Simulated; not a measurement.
# KH: a closer look at a trial structure, part 2 of 2

The task, for KH: compute bands, density of states and charges, tighten the relaxation, compute its phonons and locate the band edges and the effective masses.

DFT PBE, scalar-relativistic, plane waves, PAW.

### 6 Changing settings: occupations.method fermi_dirac, occupations.width 0.025

File input.yaml:

```yaml
crystal:
  lattice:
    - [4.4623977342, 3.058e-07, 0.0]
    - [-2.2311991319, 3.8645496467, 0.0]
    - [0.0, 0.0, 24.8782234]
  atoms:
    - { symbol: K, position: [0.3333333333, 0.6666666667, 0.3014693683] }
    - { symbol: H, position: [0.6666666667, 0.3333333333, 0.3014675762] }
  periodic: [true, true, false]
basis:
  ecutwfc: 420
kpoints:
  mp_grid: { grid: [6, 6, 1] }
hamiltonian:
  xc: pbe
scf:
  occupations: { method: fermi_dirac, width: 0.025 }
output:
  forces: true
  eigenvalues: true
  stress: true
```

On the command line:

```bash
> dft run input.yaml --threads 1 --pin off --max-ram 2048MiB --backend cpu --events-out ev --progress --plain --runs-dir out
```

The log of the run, cut to the lines that bear on the results:

```text
Warning: the atoms were moved onto the symmetric positions of the space group found under crystal.symmetry.tolerance 1.0e-5 (fractional; no operation is sought that the atoms, as they stand in a round, miss by more than twice it, and no atom is moved by as much as it), and the run uses [...]
Warning: RAYON_NUM_THREADS=1 ignored (pool sized by the plan → 1); use --threads N
[...]
Pseudopotentials: kind: paw
Pseudopotential: K, paw, valence charge 9, recommended cutoff 420 eV (normal), K.paw
Pseudopotential: H, paw, valence charge 1, recommended cutoff 420 eV (normal), H.paw
Functional definition: PBE
[...]
Crystal: 2 atoms, lattice volume = 429.029 Å³
Basis set: ecut = 420 eV, 8417 PW (Γ), exchange–correlation on 60×60×360 points (8 copies of the dense FFT grid, shifted against one another)
Bands: 9, of which v1, the nominal top of the filled ones, is band 5 counted from 1 (4 counted from 0)
Symmetry: 12 space group operations
Space group: P-6m2 (ITA 187), of the structure as read, at distance tolerance 7.5e-5 Å
k-points: 7 of 36 (time reversal used)
[...]
SCF iter   1: F=—  HF=-1553.736922 eV  |F-HF|=—  |Δ(HF+E_count)|=         —  Δρ=4.45e-4  dr2=1.12e-3  ethr=1.77e-3  ⟨swp⟩=8.0  Hψ=575  notcnv=0
[...]
SCF iter   6: F=-1553.739992 eV  HF=-1553.739992 eV  |F-HF|=7.00e-10  |Δ(HF+E_count)|=   5.23e-8  Δρ=3.07e-7  dr2=3.04e-10  ethr=1.12e-10  ⟨swp⟩=5.7  Hψ=378  notcnv=0
[...]
SCF converged after 6 iterations
Free energy (F): -1553.739992 eV
[...]
E sigma→0 (E₀):  -1553.739992 eV
Fermi energy:    -2.331692 eV
[...]
--- Forces (eV/Å), atoms counted from 1 ---
  atom   1  K      0.00000000     0.00000000     0.00000000
  atom   2  H      0.00000000     0.00000000     0.00000000
[...]
--- 2D stress c σ (N/m, compression-positive) ---
        0.001808      -0.000000       0.000000
        0.000000       0.001808       0.000000
        0.000000       0.000000       0.000000
  P = ½ c Tr σ = 0.0018 N/m
--- Band table (eV; the first three rows and the last of 7) ---
  k-point 0: bands = ["-33.2793", "-16.9072", "-16.6740", "-16.6740", "-4.8425", "-0.8451 (-0.8454°)", "-0.5211 (-0.5227°)", "0.4177", "0.4643"]
[...]
  ° read free of the cell's end (the report's vacuum.weakly_bound_levels)
```

Run time: 2.8 s. Hardware: 1 thread of Arm Neoverse V2, shared host; peak memory 0.4 GiB.

```tsv
run	ending	energy change	gap (eV)	force (eV/Å)	cycles	time
step 5	converged	0	2.99	0.00	37	19 s
variant	converged	0.0 meV/atom (σ→0)	2.99	0.00	6	2.8 s
```

The changed input (smearing) leaves the energy the same to the digits printed.

### 7 Phonon dispersion

File input.yaml:

```yaml
crystal:
  lattice:
    - [4.4623977342, 3.058e-07, 0.0]
    - [-2.2311991319, 3.8645496467, 0.0]
    - [0.0, 0.0, 24.8782234]
  atoms:
    - { symbol: K, position: [0.3333333333, 0.6666666667, 0.3014693683] }
    - { symbol: H, position: [0.6666666667, 0.3333333333, 0.3014675762] }
  periodic: [true, true, false]
basis:
  ecutwfc: 420
kpoints:
  mp_grid: { grid: [6, 6, 1] }
hamiltonian:
  xc: pbe
scf:
  occupations: { method: fixed }
output:
  eigenvalues: true
phonons:
  method: dfpt
  eigenvectors: true
  qmesh: [3, 3, 1]
  temperatures: { t_max: 1000, t_step: 100 }
  qpath:
    path:
      - [[0.0, 0.0, 0.0], [0.5, 0.0, 0.0], [0.33333333, 0.33333333, 0.0], [0.0, 0.0, 0.0], [0.0, 0.0, 0.5], [0.5, 0.0, 0.5], [0.33333333, 0.33333333, 0.5], [0.0, 0.0, 0.5]]
      - [[0.5, 0.0, 0.5], [0.5, 0.0, 0.0]]
      - [[0.33333333, 0.33333333, 0.5], [0.33333333, 0.33333333, 0.0]]
    npoints: 8
```

On the command line:

```bash
> dft run input.yaml --threads 1 --pin off --max-ram 2048MiB --backend cpu --events-out ev --progress --plain --runs-dir out
```

The log of the run, cut to the lines that bear on the results:

```text
Warning: the atoms were moved onto the symmetric positions of the space group found under crystal.symmetry.tolerance 1.0e-5 (fractional; no operation is sought that the atoms, as they stand in a round, miss by more than twice it, and no atom is moved by as much as it), and the run uses [...]
Warning: crystal.symmetry: narrowed to the stabiliser of the run's FFT grids — unitary ops 12 → 6. A phonons.method: dfpt run fills in the rows of the dynamical matrix that it does not solve by its symmetry operations, which is exact only for operations that map its FFT grids onto [...]
Warning: RAYON_NUM_THREADS=1 ignored (pool sized by the plan → 1); use --threads N
[...]
Pseudopotentials: kind: paw
Pseudopotential: K, paw, valence charge 9, recommended cutoff 420 eV (normal), K.paw
Pseudopotential: H, paw, valence charge 1, recommended cutoff 420 eV (normal), H.paw
Functional definition: PBE
[...]
Crystal: 2 atoms, lattice volume = 429.029 Å³
Basis set: ecut = 420 eV, 8417 PW (Γ), exchange–correlation on 60×60×360 points (8 copies of the dense FFT grid, shifted against one another)
[...]
  ASR residual per site (eV/Å²): 1.27e-4 2.27e-5
  Γ frequencies (cm⁻¹): 0.00 0.00 0.00 480.79 657.15 657.15
--- Phonons (arbitrary-q DFPT): 3 irreducible q on the 3×3×1 mesh ---
  q = [0.0000, 0.0000, 0.0000] (star 1, of the zone-centre solve; hermiticity 6.73e-7, symmetrization 3.36e-7, taken by the last average 4.27e-16): -0.00 0.00 0.00 480.79 657.15 657.15
  q = [0.0000, 0.3333, 0.0000] (star 6, 6 solved perturbations on 21 of 36 k-point pairs; hermiticity 1.02e-4, symmetrization 1.66e-6, taken by the last average 3.75e-8): 20.26 49.24 119.59 295.70 653.64 795.69
  q = [0.3333, 0.3333, 0.0000] (star 2, 4 solved perturbations in 62 linear systems a pass and spin channel, the states on 21 of 36 k-point pairs; hermiticity 5.81e-5, symmetrization 2.91e-5, taken by the last average 1.95e-8): 31.31 115.95 122.99 223.59 706.38 760.78
  sum rule: each row above includes the acoustic sum rule's correction from the zone centre's row sums; it moved no ω² by more than (2.47 cm⁻¹)²
  mesh force constants: q→R imaginary residual 0.00e0; ASR residual 1.273e-4 → 0.000e0 eV/Å²; symmetrization residual 2.220e-15 eV/Å²
  interpolated dispersion: 75 rows × 6 modes
  density of states and harmonic sums: on the 18×18×1 q-mesh, interpolated from the force constants of a 3×3×1 supercell (no non-analytic term)
  largest difference from the sums on the solved wave vectors: F 1.08e-1 eV, S 1.36e-4 and C_V 2.86e-5 eV/K
[...]
```

Wall time 92 s (1 thread of Arm Neoverse V2, shared host); peak memory 0.83 GiB.

Frequencies at the path's corners, from the force constants of the 3×3×1 mesh (cm⁻¹):

```
point             frequencies
    M   29 57 144 223 644 829
    K  31 116 123 224 706 761
    A    ≈0 ≈0 ≈0 481 657 657
    L   29 57 144 223 644 829
    H  31 116 123 224 706 761
```

Phonon density of states in bins of 40 cm⁻¹:

| bin centre (cm⁻¹) | share of modes (%) |
| --- | --- |
| 20 | 20.2 |
| 60 | 12.2 |
| 100 | 8.6 |
| 140 | 9.0 |
| 180 | 0.0 |
| 220 | 5.1 |
| 260 | 3.7 |
| 300 | 2.3 |
| 340 | 1.7 |
| 380 | 1.4 |
| 420 | 1.3 |
| 460 | 1.1 |
| 500 | 0.0 |
| 540 | 0.0 |
| 580 | 0.0 |
| 620 | 0.0 |
| 660 | 15.4 |
| 700 | 3.3 |
| 740 | 2.2 |
| 780 | 8.0 |
| 820 | 4.4 |

Harmonic thermodynamics from phthermo.tsv, per atom:

```tsv
T (K)	F_vib (meV)	S (k_B)	C_V (k_B)
0	59.9	0.00	0.00
100	49.6	2.18	1.51
200	25.3	3.37	1.96
300	-7.7	4.24	2.30
400	-47.3	4.93	2.53
500	-92.4	5.51	2.67
600	-142.1	6.01	2.75
700	-195.7	6.44	2.81
800	-252.9	6.82	2.85
900	-313.1	7.15	2.88
1000	-376.1	7.46	2.90
```

### 8 Seeking the band edges over the whole zone

File input.yaml:

```yaml
crystal:
  lattice:
    - [4.4585092779, 3.055e-07, 0.0]
    - [-2.2292549036, 3.8611821449, 0.0]
    - [0.0, 0.0, 24.8782234]
  atoms:
    - { symbol: K, position: [0.3333333333, 0.6666666667, 0.3014451922] }
    - { symbol: H, position: [0.6666666667, 0.3333333333, 0.3014917523] }
basis:
  ecutwfc: 420
kpoints:
  mp_grid: { grid: [6, 6, 1] }
  band_path: { path: [VBM, CBM], npoints: 2 }
hamiltonian:
  xc: pbe
scf:
  occupations: { method: gaussian, width: 0.02 }
output:
  forces: false
  stress: false
  eigenvalues: true
checkpoint:
  read: start.run
  write: ck
  compress: false
  write_wavefunctions: false
  write_every: 100000
```

On the command line:

```bash
> dft run input.yaml --threads 1 --pin off --max-ram 2048MiB --backend cpu --events-out ev --progress --plain --runs-dir out
```

The log of the run:

```text
Error: checkpoint.read: <dir> was produced by a different calculation or on another build or machine — 1 mismatch(es) this run refuses; fix the input where a key sets what differs; a run that converges its own density can drop the seed; a resumed run is run again into a new directory:
  1. which lattice vectors repeat differs (saved: a slab whose third vector does not repeat, current: a crystal): the saved density was converged under other Coulomb terms
```

Wall time 0.08 s (1 thread of Arm Neoverse V2, shared host); peak memory 0.1 GiB.

start.run is the saved state of the run that this one goes on from.

The program refused the input.

### 9 What came out

This closing draws on all 2 parts.

```
                                                quantity                          value
                                                     gap  2.99 eV, indirect on the path
                                           Bader charges             K +0.79, H -0.79 e
highest frequency on the q mesh (Γ without the LO field)                       796 cm⁻¹
                                       zero-point energy                  59.9 meV/atom
                                      S and C_V at 300 K         4.24 and 2.30 k_B/atom
```

In words: It has a gap of 2.99 eV, with the valence top at K and the conduction bottom at Γ on the path. Of the projected weight, the top eV of the valence band is H 1s (82 %). By Bader's charges (0.8 e at most) the bonding is largely ionic. On the 3×3×1 q mesh all modes are real. At 300 K the heat capacity has reached 77 % of the Dulong–Petit value.
